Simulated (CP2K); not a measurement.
# CH2FGeN (SMILES N#[C][GeH2][F]) at GFN0-xTB

What is the energy change on altering one bond length of CH2FGeN at GFN0-xTB? 

Program for the calculation: CP2K 2026.2.

5 further runs of the same task are left out: 5 set aside as unsound or not needed.

**1. The system as given**

CH2FGeN: 6 atoms, total charge 0, spin state singlet. SMILES: `N#[C][GeH2][F]`. Geometry: a GFN2-xTB relaxation, a rough one for these elements and not checked as a minimum.

Bond lengths: N1–C2 1.144 Å, C2–Ge3 1.922 Å, Ge3–F4 1.733 Å, Ge3–H5 1.498 Å, Ge3–H6 1.498 Å. Angles: N1–C2–Ge3 177.2°, C2–Ge3–F4 105.2°, C2–Ge3–H5 111.4°, C2–Ge3–H6 110.9°, F4–Ge3–H5 104.5°, F4–Ge3–H6 104.7°, H5–Ge3–H6 118.8°.

**2. Energy and gradient at GFN0-xTB**

run.inp

```
&GLOBAL
  PROJECT_NAME run
  RUN_TYPE ENERGY_FORCE
  PRINT_LEVEL MEDIUM
&END GLOBAL

&FORCE_EVAL
  METHOD Quickstep
  &DFT
    &QS
      METHOD XTB
      EPS_DEFAULT 1.0E-10
      &XTB
        GFN_TYPE 0
        CHECK_ATOMIC_CHARGES F
      &END XTB
    &END QS
    &POISSON
      PERIODIC NONE
      POISSON_SOLVER ANALYTIC
    &END POISSON
    # self-consistent field
    &SCF
      SCF_GUESS ATOMIC
      EPS_SCF 1.0E-06
      MAX_SCF 150
      ADDED_MOS 8
      &DIAGONALIZATION
        ALGORITHM STANDARD
      &END DIAGONALIZATION
      &MIXING
        METHOD DIRECT_P_MIXING
        ALPHA 0.4
      &END MIXING
      &SMEAR ON
        METHOD FERMI_DIRAC
        ELECTRONIC_TEMPERATURE [K] 300
      &END SMEAR
    &END SCF
    # extra output
    &PRINT
      &MOMENTS
        PERIODIC F
        REFERENCE COM
        MAX_MOMENT 1
      &END MOMENTS
      &MO ON
        ENERGIES T
        OCCUPATION_NUMBERS T
        NDIGITS 6
        &EACH
          QS_SCF 0
        &END EACH
        ADD_LAST NUMERIC
      &END MO
      &HIRSHFELD OFF
      &END HIRSHFELD
    &END PRINT
  &END DFT
  &SUBSYS
    &CELL
      ABC 14.5 15.8 14.3
      PERIODIC NONE
    &END CELL
    &COORD
      SCALED T
      N    0.52841897   0.38030506   0.58094406
      C    0.51941276   0.44492722   0.54608811
      Ge   0.50807966   0.55583861   0.49204336
      F    0.41292172   0.55000823   0.41905594
      H    0.58707828   0.57504747   0.42795524
      H    0.48205621   0.61969494   0.56486993
    &END COORD
  &END SUBSYS
  # extra output
  &PRINT
    &FORCES ON
    &END FORCES
  &END PRINT
&END FORCE_EVAL
```

The run is started by

```
$ OMP_NUM_THREADS=1 cp2k.psmp run.inp > run.out
```

Standard output:

```text
CP2K| version string:                                       CP2K version 2026.2
[...]
 GLOBAL| Method name                                                        CP2K
[...]
 GLOBAL| Run type                                                   ENERGY_FORCE
[...]
                             - Atoms:                                          6
[...]
                             - Spherical basis functions:                     25
[...]
 Number of electrons:                                                         22
[...]
  Fermi energy:                                                -0.30668758429629
[...]
 TB_DIPOLE| Moment [Debye]          1.54350495       3.73984481      -0.22826711
 TB_DIPOLE| Derivative [a.u.]       0.00000000       0.00000000       0.00000000
[...]
 ENERGY| Total FORCE_EVAL ( QS ) energy [hartree]            -12.095071744087148
 FORCES| Atomic forces [hartree/bohr]
 FORCES|   Atom     x               y               z               |f|
 FORCES|      1  2.47982575E-03 -2.13998866E-02  9.94809022E-03   2.37290788E-02
 FORCES|      2 -2.68981163E-03  2.19129253E-02 -1.02519549E-02   2.43416097E-02
 FORCES|      3 -3.80313352E-03  1.75809058E-03 -3.63453804E-03   5.54658218E-03
 FORCES|      4  3.64510119E-03 -7.75293258E-04  3.18897604E-03   4.90483542E-03
 FORCES|      5 -2.15917531E-03  3.09157484E-04  3.48936863E-03   4.11501031E-03
 FORCES|      6  2.52719353E-03 -1.80499347E-03 -2.73994192E-03   4.14149614E-03
 FORCES| Sum     2.77555756E-17 -1.16226473E-16  1.33140027E-16
 FORCES| Total atomic force                                       1.78900061E-16
[...]
```

Run time: 0.8 s. Hardware: 1 thread of Intel Xeon 6975P-C (Granite Rapids), shared host; peak memory 0.19 GiB.

**3. The distorted shape at the same level**

run.inp

```
&GLOBAL
    PROJECT_NAME run
    RUN_TYPE ENERGY_FORCE
    PRINT_LEVEL MEDIUM
&END GLOBAL

&FORCE_EVAL
    METHOD QUICKSTEP
    &DFT
        # Quickstep
        &QS
            METHOD XTB
            EPS_DEFAULT 1.0E-10
            &XTB
                GFN_TYPE 0
                CHECK_ATOMIC_CHARGES F
            &END XTB
        &END QS
        # cluster boundary conditions
        &POISSON
            PERIODIC NONE
            POISSON_SOLVER ANALYTIC
        &END POISSON
        &SCF
            SCF_GUESS ATOMIC
            EPS_SCF 1.0E-06
            MAX_SCF 150
            ADDED_MOS 8
            &DIAGONALIZATION
                ALGORITHM STANDARD
            &END DIAGONALIZATION
            &MIXING
                METHOD DIRECT_P_MIXING
                ALPHA 0.4
            &END MIXING
            &SMEAR ON
                METHOD FERMI_DIRAC
                ELECTRONIC_TEMPERATURE [K] 300
            &END SMEAR
        &END SCF
        # extra output
        &PRINT
            &MOMENTS
                PERIODIC F
                REFERENCE COM
                MAX_MOMENT 1
            &END MOMENTS
            &MO ON
                ENERGIES T
                OCCUPATION_NUMBERS T
                NDIGITS 6
                &EACH
                    QS_SCF 0
                &END EACH
                ADD_LAST NUMERIC
            &END MO
            &HIRSHFELD OFF
            &END HIRSHFELD
        &END PRINT
    &END DFT
    # structure
    &SUBSYS
        &CELL
            ABC 14.8 15.8 14.5
            PERIODIC NONE
        &END CELL
        &COORD
            SCALED T
            N    0.53716486   0.38030506   0.58702493
            C    0.52834122   0.44492722   0.55264976
            Ge   0.51723784   0.55583861   0.49935045
            F    0.40536486   0.54884228   0.41297507
            H    0.59463514   0.57504747   0.43614631
            H    0.49174189   0.61969494   0.57117252
        &END COORD
    &END SUBSYS
    &PRINT
        &FORCES ON
        &END FORCES
    &END PRINT
&END FORCE_EVAL
```

The run is started by

```
$ OMP_NUM_THREADS=1 cp2k.psmp run.inp > run.out
```

Standard output:

```text
CP2K| version string:                                       CP2K version 2026.2
[...]
 GLOBAL| Method name                                                        CP2K
[...]
 GLOBAL| Run type                                                   ENERGY_FORCE
[...]
                             - Atoms:                                          6
[...]
                             - Spherical basis functions:                     25
[...]
 Number of electrons:                                                         22
[...]
  Fermi energy:                                                -0.32398942223775
[...]
 TB_DIPOLE| Moment [Debye]          3.52854584       3.64948261       1.35645596
 TB_DIPOLE| Derivative [a.u.]       0.00000000       0.00000000       0.00000000
[...]
 ENERGY| Total FORCE_EVAL ( QS ) energy [hartree]            -12.077277342202235
 FORCES| Atomic forces [hartree/bohr]
 FORCES|   Atom     x               y               z               |f|
 FORCES|      1  2.96355791E-03 -1.96330488E-02  9.64013664E-03   2.20719622E-02
 FORCES|      2 -5.68494583E-03  2.13429775E-02 -1.23449735E-02   2.53029577E-02
 FORCES|      3 -1.70713228E-02 -6.86288084E-04 -1.30865835E-02   2.15211459E-02
 FORCES|      4  2.69494113E-02  1.56546611E-03  2.04975026E-02   3.38949711E-02
 FORCES|      5 -6.37697136E-03 -3.95202956E-05  1.31432834E-03   6.51112775E-03
 FORCES|      6 -7.79729280E-04 -2.54958643E-03 -6.02041060E-03   6.58435361E-03
 FORCES| Sum    -2.05998413E-17  2.23345648E-16 -1.44849410E-16
 FORCES| Total atomic force                                       2.66999969E-16
[...]
```

Run time: 0.8 s. Hardware: 1 thread of Intel Xeon 6975P-C (Granite Rapids), shared host; peak memory 0.19 GiB.

**4. Summary of results**

Level: GFN0-xTB.

```
                                                          quantity         value
                                         first shape: total energy  -12.09507 Eh
            first shape: dipole moment (from atomic charges alone)        4.05 D
                                          first shape: HOMO energy     -12.00 eV
                                          first shape: LUMO energy      -7.45 eV
                                        first shape: HOMO–LUMO gap       4.55 eV
                                    first shape: dispersion energy  -3.38 kJ/mol
                             first shape: largest force on an atom    1.252 eV/Å
                                     distorted shape: total energy  -12.07728 Eh
        distorted shape: dipole moment (from atomic charges alone)        5.25 D
                                      distorted shape: HOMO energy     -12.04 eV
                                      distorted shape: LUMO energy      -7.92 eV
                                    distorted shape: HOMO–LUMO gap       4.12 eV
                                distorted shape: dispersion energy  -3.32 kJ/mol
                         distorted shape: largest force on an atom    1.743 eV/Å
energy change with the Ge3–F4 bond stretched from 1.733 to 2.079 Å      0.484 eV
```

**Reading.** With the Ge3–F4 bond stretched from 1.733 to 2.079 Å the energy rises by 0.48 eV (11.2 kcal/mol). The first shape isn't relaxed at this level, so the change isn't measured from a minimum. The largest force (first shape) is 1.25 eV/Å: the shape isn't a stationary point for this species at this level. The dipole (first shape) comes from point charges on the atoms alone, without atomic dipoles, so it is partial. The dipole (distorted shape) comes from point charges on the atoms alone, without atomic dipoles, so it is partial.
